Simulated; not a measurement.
# Mg2ZnInC6N6: what a guessed cell relaxes into

Aim: relax a trial structure of Mg2ZnInC6N6 and see where it ends.

Computed with an electronic-structure code (DFT PBE, scalar-relativistic, plane waves, PAW, unless a step's input says otherwise).

## 1. Starting point

The structure is cubic, space group Fm-3m (No. 225). Conventional cell: a = 10.357 Å, b = 10.357 Å, c = 10.357 Å, α = 90.00°, β = 90.00°, γ = 90.00°. Mg (site symmetry -43m) has 12 N at 3.71 Å and 12 C at 3.71 Å as nearest neighbours. Zn (site symmetry m-3m) has 6 N at 2.01 Å as nearest neighbours. In (site symmetry m-3m) is surrounded by 6 C at 2.00 Å. C (site symmetry 4mm) is surrounded by 1 N at 1.17 Å. N (site symmetry 4mm) has 1 C at 1.17 Å as nearest neighbours.

Coordinates:

```
CELL_PARAMETERS angstrom
0.00000 5.17850 5.17850
5.17850 0.00000 5.17850
5.17850 5.17850 0.00000
ATOMIC_POSITIONS crystal
Mg 0.25000 0.25000 0.25000
Mg 0.75000 0.75000 0.75000
Zn 0.50000 0.50000 0.50000
In 0.00000 0.00000 0.00000
C 0.80680 0.19320 0.19320
C 0.19320 0.80680 0.19320
C 0.19320 0.19320 0.80680
C 0.19320 0.80680 0.80680
C 0.80680 0.19320 0.80680
C 0.80680 0.80680 0.19320
N 0.69383 0.30617 0.30617
N 0.30617 0.69383 0.30617
N 0.30617 0.30617 0.69383
N 0.30617 0.69383 0.69383
N 0.69383 0.30617 0.69383
N 0.69383 0.69383 0.30617
```

Recipe of the guess: cyanide-bridged rock-salt net of two metals, 2 guest cations a cell (Fm-3m, No. 225). Lengths come from tabulated atomic sizes and are only a guess.

## 2. The guess as it stands, on a coarse mesh

Input file input.yaml:

```yaml
crystal:
  lattice:
    - [0.0, 5.1785, 5.1785]
    - [5.1785, 0.0, 5.1785]
    - [5.1785, 5.1785, 0.0]
  atoms:
    - { symbol: Mg, position: [0.25, 0.25, 0.25] }
    - { symbol: Mg, position: [0.75, 0.75, 0.75] }
    - { symbol: Zn, position: [0.5, 0.5, 0.5] }
    - { symbol: In, position: [0.0, 0.0, 0.0] }
    - { symbol: C, position: [0.80679734, 0.19320266, 0.19320266] }
    - { symbol: C, position: [0.19320266, 0.80679734, 0.19320266] }
    - { symbol: C, position: [0.19320266, 0.19320266, 0.80679734] }
    - { symbol: C, position: [0.19320266, 0.80679734, 0.80679734] }
    - { symbol: C, position: [0.80679734, 0.19320266, 0.80679734] }
    - { symbol: C, position: [0.80679734, 0.80679734, 0.19320266] }
    - { symbol: "N", position: [0.69383026, 0.30616974, 0.30616974] }
    - { symbol: "N", position: [0.30616974, 0.69383026, 0.30616974] }
    - { symbol: "N", position: [0.30616974, 0.30616974, 0.69383026] }
    - { symbol: "N", position: [0.30616974, 0.69383026, 0.69383026] }
    - { symbol: "N", position: [0.69383026, 0.30616974, 0.69383026] }
    - { symbol: "N", position: [0.69383026, 0.69383026, 0.30616974] }
basis:
  ecutwfc: 420
kpoints:
  mp_grid: { grid: [4, 4, 4] }
hamiltonian:
  xc: pbe
scf:
  occupations: { method: gaussian, width: 0.1 }
  lower_state_search: "off"
output:
  forces: true
  stress: true
  eigenvalues: true
```

Command:

```
$ dft run input.yaml --threads 1 --pin off --max-ram 2560MiB --backend cpu --events-out ev --progress --plain --runs-dir out
```

Log, cut to the lines that bear on the results:

```text
[...]
SCF converged after 10 iterations
Free energy (F): -16559.921218 eV
[...]
E sigma→0 (E₀):  -16559.895915 eV
Entropy (-TS):   -0.050607 eV (-3.163 meV/atom)
Fermi energy:    3.619430 eV
[...]
--- Forces (eV/Å), atoms counted from 1 ---
  atom   1  Mg    -0.00000000     0.00000000     0.00000000
  atom   2  Mg     0.00000000    -0.00000000    -0.00000000
  atom   3  Zn     0.00000000    -0.00000000    -0.00000000
  atom   4  In    -0.00000000    -0.00000000     0.00000000
  atom   5  C      5.88450884     0.00000000     0.00000000
  atom   6  C     -0.00000000     5.88450884     0.00000000
  atom   7  C      0.00000000    -0.00000000     5.88450884
  atom   8  C     -5.88450884    -0.00000000    -0.00000000
[...]
--- Stress (GPa, compression-positive) ---
       17.172066      -0.000000       0.000000
       -0.000000      17.172066       0.000000
        0.000000       0.000000      17.172066
  P = ⅓ Tr σ = 17.1721 GPa (171.721 kbar)
--- Band table (eV; the first three rows and the last of 8) ---
[...]
```

Wall time 9.7 s (1 thread of Arm Neoverse V2, shared host); peak memory 0.58 GiB.

Read-out: pressure 17.2 GPa, largest force 5.88 eV/Å, gap on this mesh none (metal). A guess like this is first relaxed loosely on the coarse mesh.

## 3. Spin check on a coarse mesh

Input file input.yaml:

```yaml
crystal:
  lattice:
    - [0.0, 5.1785, 5.1785]
    - [5.1785, 0.0, 5.1785]
    - [5.1785, 5.1785, 0.0]
  atoms:
    - { symbol: Mg, position: [0.25, 0.25, 0.25] }
    - { symbol: Mg, position: [0.75, 0.75, 0.75] }
    - { symbol: Zn, position: [0.5, 0.5, 0.5] }
    - { symbol: In, position: [0.0, 0.0, 0.0] }
    - { symbol: C, position: [0.80679734, 0.19320266, 0.19320266], spin: 1.0 }
    - { symbol: C, position: [0.19320266, 0.80679734, 0.19320266], spin: 1.0 }
    - { symbol: C, position: [0.19320266, 0.19320266, 0.80679734], spin: 1.0 }
    - { symbol: C, position: [0.19320266, 0.80679734, 0.80679734], spin: 1.0 }
    - { symbol: C, position: [0.80679734, 0.19320266, 0.80679734], spin: 1.0 }
    - { symbol: C, position: [0.80679734, 0.80679734, 0.19320266], spin: 1.0 }
    - { symbol: "N", position: [0.69383026, 0.30616974, 0.30616974], spin: 1.0 }
    - { symbol: "N", position: [0.30616974, 0.69383026, 0.30616974], spin: 1.0 }
    - { symbol: "N", position: [0.30616974, 0.30616974, 0.69383026], spin: 1.0 }
    - { symbol: "N", position: [0.30616974, 0.69383026, 0.69383026], spin: 1.0 }
    - { symbol: "N", position: [0.69383026, 0.30616974, 0.69383026], spin: 1.0 }
    - { symbol: "N", position: [0.69383026, 0.69383026, 0.30616974], spin: 1.0 }
basis:
  ecutwfc: 420
kpoints:
  mp_grid: { grid: [4, 4, 4] }
hamiltonian:
  xc: pbe
scf:
  occupations: { method: gaussian, width: 0.1 }
  lower_state_search: "off"
output:
  forces: true
  stress: true
  eigenvalues: true
  populations: true
magnetization:
  spin_polarized: true
```

Command:

```
$ dft run input.yaml --threads 1 --pin off --max-ram 2560MiB --backend cpu --events-out ev --progress --plain --runs-dir out
```

Log:

```text
[... 58 lines left out ...]
SCF 1 converged in 18 iterations: F = -16559.994472 eV  dr2 = 1.69e-10
SCF converged after 18 iterations
Magnetization: 1.0000 μB (50.0000 up, 49.0000 down)
Absolute magnetization: 1.0117 μB (∫|ρ↑−ρ↓|, with the PAW one-centre terms)
Spin contamination: 0.0012 ħ² per cell (⟨S²⟩ above its minimum at these occupations)
Per-site moments (μB) at R_I (Å): [(0.3288625214041286, 1.5294165092760057), (0.32886252140412847, 1.5294165092760057), (0.0012736571316833778, 0.8280937511632499), (-0.0002497830794319678, 0.8254124792182496), (0.000338838224977098, 0.48262501961850013), (0.000338838224977109, 0.48262501961850013), (0.0003388382249770921, 0.48262501961850013), (0.0003388382249771178, 0.48262501961850013), (0.000338838224977106, 0.48262501961850013), (0.00033883822497707885, 0.48262501961850013), (0.006298296773146706, 0.48262501961850013), (0.006298296773146744, 0.48262501961850013), (0.006298296773146652, 0.48262501961850013), (0.006298296773146688, 0.48262501961850013), (0.00629829677314672, 0.48262501961850013), (0.006298296773146727, 0.48262501961850013)]
Free energy (F): -16559.994472 eV
Harris-Foulkes:  -16559.994472 eV  (|F-HF|=1.46e-11)
Internal energy: -16559.974362 eV  (E = F + TS)
E sigma→0 (E₀):  -16559.984417 eV
Entropy (-TS):   -0.020110 eV (-1.257 meV/atom)
Fermi energy:    3.793843 eV
--- Per-component energies (eV) ---
  E_band       = -1153.268038
  E_kinetic    = 1833.785863
  E_local      = -10880.610305  (includes V_loc(G=0)·N_el)
  E_nonlocal   = 1649.822559
  E_hartree    = 4098.412373
  E_xc         = -1043.616483
  E_vxc        = -1019.440503  (∫ρ·V_xc dr)
  E_paw        = -7941.105806  (= ΣΔE_a)
  E_vpaw       = -933.650627  (= ΣTr[D̂ρ^β])
  E_aug_tail   = 0.000316  (compensation charges beyond the density's cutoff)
  E_ewald      = -4276.662880
  E_smearing   = -0.020110  (= −TS)
  E_closure    = -0.000000  (closes the sum)
  Σ components = -16559.994472   (vs F -16559.994472, Δ=0.00e0)
--- Forces (eV/Å), atoms counted from 1 ---
  atom   1  Mg     0.00000000    -0.00000000     0.00000000
  atom   2  Mg    -0.00000000     0.00000000    -0.00000000
  atom   3  Zn     0.00000000     0.00000000     0.00000000
  atom   4  In     0.00000000     0.00000000     0.00000000
  atom   5  C      5.89597099     0.00000000     0.00000000
  atom   6  C     -0.00000000     5.89597099    -0.00000000
  atom   7  C     -0.00000000    -0.00000000     5.89597099
  atom   8  C     -5.89597099    -0.00000000    -0.00000000
  atom   9  C     -0.00000000    -5.89597099    -0.00000000
  atom  10  C     -0.00000000     0.00000000    -5.89597099
  atom  11  N     -1.59337897    -0.00000000     0.00000000
  atom  12  N      0.00000000    -1.59337897     0.00000000
  atom  13  N      0.00000000    -0.00000000    -1.59337897
  atom  14  N      1.59337897     0.00000000     0.00000000
  atom  15  N     -0.00000000     1.59337897     0.00000000
  atom  16  N      0.00000000     0.00000000     1.59337897
  max |Σ_I F_I| component: 2.22e-15 eV/Å
--- Stress (GPa, compression-positive) ---
       17.198463      -0.000000      -0.000000
       -0.000000      17.198463       0.000000
       -0.000000      -0.000000      17.198463
  P = ⅓ Tr σ = 17.1985 GPa (171.985 kbar)
--- Band table (eV; the first three rows and the last of 16) ---
  k-point 0 ↑: bands = ["-72.8584", "-72.8584", "-39.6246", "-39.6246", "-39.6246", "-39.6246", "-39.6246", "-39.6246", "-15.0993", "-14.7847", "-14.7847", "-14.7847", "-14.7088", "-14.7088", "-11.3603", "-11.3603", "-10.5034", "-10.5034", "-10.5034", "-7.7690", "-5.2139", "-4.7341", "-4.7341", "-4.7341", "-4.3783", "-4.3783", "-2.7419", "-2.7419", "-2.7419", "-2.1250", "-2.1250", "-2.1250", "-1.2491", "-1.2491", "-1.2491", "-0.8580", "-0.8580", "-0.8580", "-0.8142", "-0.8142", "-0.8142", "-0.2189", "-0.2189", "-0.2189", "0.0475", "0.0475", "2.3192", "2.3192", "2.3732", "3.1247", "5.5676", "5.5676", "5.5676", "6.6806", "6.6806", "6.6806", "7.5482", "7.5482", "7.5482", "7.6335", "7.6335", "7.6335", "8.3496", "8.3496", "8.3496", "9.3682", "9.3682", "9.3691", "9.3691", "9.3691", "10.5928", "11.6588"]
  k-point 1 ↑: bands = ["-72.8584", "-72.8584", "-39.6246", "-39.6246", "-39.6246", "-39.6246", "-39.6246", "-39.6246", "-15.0636", "-14.8255", "-14.7820", "-14.7820", "-14.7115", "-14.7115", "-11.3622", "-11.3622", "-10.5033", "-10.5032", "-10.5032", "-7.6390", "-5.8184", "-4.8080", "-4.8080", "-4.1212", "-4.1212", "-4.0640", "-2.8250", "-2.7591", "-2.7591", "-2.5181", "-2.5181", "-2.3349", "-1.2636", "-1.2636", "-1.2533", "-0.8676", "-0.8676", "-0.8298", "-0.7651", "-0.7651", "-0.7361", "-0.3153", "-0.2911", "-0.2911", "0.4951", "0.4951", "2.1173", "2.1173", "2.6810", "3.2538", "5.7025", "5.7570", "5.7570", "6.3997", "6.7396", "6.7396", "7.2742", "7.4202", "7.4202", "7.6522", "7.6522", "7.7138", "7.8283", "7.9020", "7.9020", "9.0233", "9.0233", "9.1734", "10.2196", "10.2196", "10.7567", "11.8704"]
  k-point 2 ↑: bands = ["-72.8584", "-72.8584", "-39.6246", "-39.6246", "-39.6246", "-39.6246", "-39.6246", "-39.6246", "-15.0074", "-14.8868", "-14.7793", "-14.7793", "-14.7144", "-14.7144", "-11.3641", "-11.3641", "-10.5032", "-10.5030", "-10.5030", "-7.4661", "-6.2161", "-4.8505", "-4.8505", "-3.7463", "-3.7463", "-3.3098", "-3.2791", "-3.1501", "-3.1501", "-2.6151", "-2.6151", "-2.4873", "-1.2958", "-1.2958", "-1.2846", "-0.9027", "-0.9027", "-0.7904", "-0.6250", "-0.6250", "-0.5533", "-0.5167", "-0.4401", "-0.4401", "1.0587", "1.0587", "1.7545", "1.7545", "3.2081", "3.2122", "5.7540", "6.0388", "6.0388", "6.2866", "6.6459", "6.6459", "6.9802", "7.0886", "7.3642", "7.3642", "7.5614", "7.5614", "7.8644", "7.8644", "8.1063", "8.5708", "8.5708", "8.8930", "11.1669", "11.4821", "11.5685", "11.5685"]
  k-point 7 ↓: bands = ["-72.7928", "-72.7928", "-39.5560", "-39.5560", "-39.5560", "-39.5560", "-39.5560", "-39.5560", "-14.9848", "-14.8359", "-14.7726", "-14.7726", "-14.7273", "-14.6957", "-11.3722", "-11.3623", "-10.5034", "-10.5034", "-10.5030", "-7.4498", "-6.0245", "-4.6718", "-4.5839", "-4.5839", "-4.2138", "-3.5232", "-3.1381", "-2.8371", "-2.8371", "-2.6056", "-2.5310", "-2.5310", "-1.2119", "-1.2119", "-0.9402", "-0.8880", "-0.7818", "-0.7818", "-0.6838", "-0.6636", "-0.5891", "-0.5891", "-0.2469", "-0.2469", "0.5288", "0.5886", "1.9198", "2.0182", "3.9125", "3.9125", "6.0322", "6.0322", "6.5106", "6.5199", "6.5437", "6.8315", "6.8315", "7.2508", "7.3583", "7.3583", "7.3890", "7.9068", "8.0417", "8.0417", "8.4035", "8.5514", "8.8573", "8.8573", "11.1712", "11.1750", "11.1750", "11.5777"]
--- Löwdin populations: 16 sites ---
  site symbol       q [e]    m [muB]
     0     Mg      9.4574     0.4682
     1     Mg      9.4574     0.4682
     2     Zn     10.4708     0.0007
     3     In     12.3448     0.0061
     4      C      4.1166    -0.0029
     5      C      4.1166    -0.0029
     6      C      4.1166    -0.0029
     7      C      4.1166    -0.0029
     8      C      4.1166    -0.0029
     9      C      4.1166    -0.0029
    10      N      5.3142     0.0117
    11      N      5.3142     0.0117
    12      N      5.3142     0.0117
    13      N      5.3142     0.0117
    14      N      5.3142     0.0117
    15      N      5.3142     0.0117
  spilling = 0.006919 (of n_electrons = 99.000000)
```

Wall time 35 s (1 thread of Arm Neoverse V2, shared host); peak memory 0.75 GiB.

By site:

```csv
atom,moment in the atom's sphere (μB),Löwdin electrons
Mg1,0.33,9.46
Mg2,0.33,9.46
Zn3,0.00,10.47
In4,0.00,12.34
C5,0.00,4.12
C6,0.00,4.12
C7,0.00,4.12
C8,0.00,4.12
C9,0.00,4.12
C10,0.00,4.12
N11,0.01,5.31
N12,0.01,5.31
N13,0.01,5.31
N14,0.01,5.31
N15,0.01,5.31
N16,0.01,5.31
```

The Löwdin counts miss 0.68 of the 99 electrons, which the atomic orbitals do not span, so they are no charges.

The workflow keeps spin only above 0.25 μB on a site, so spin is kept from here on.

(Continued in part 2 of 3.)
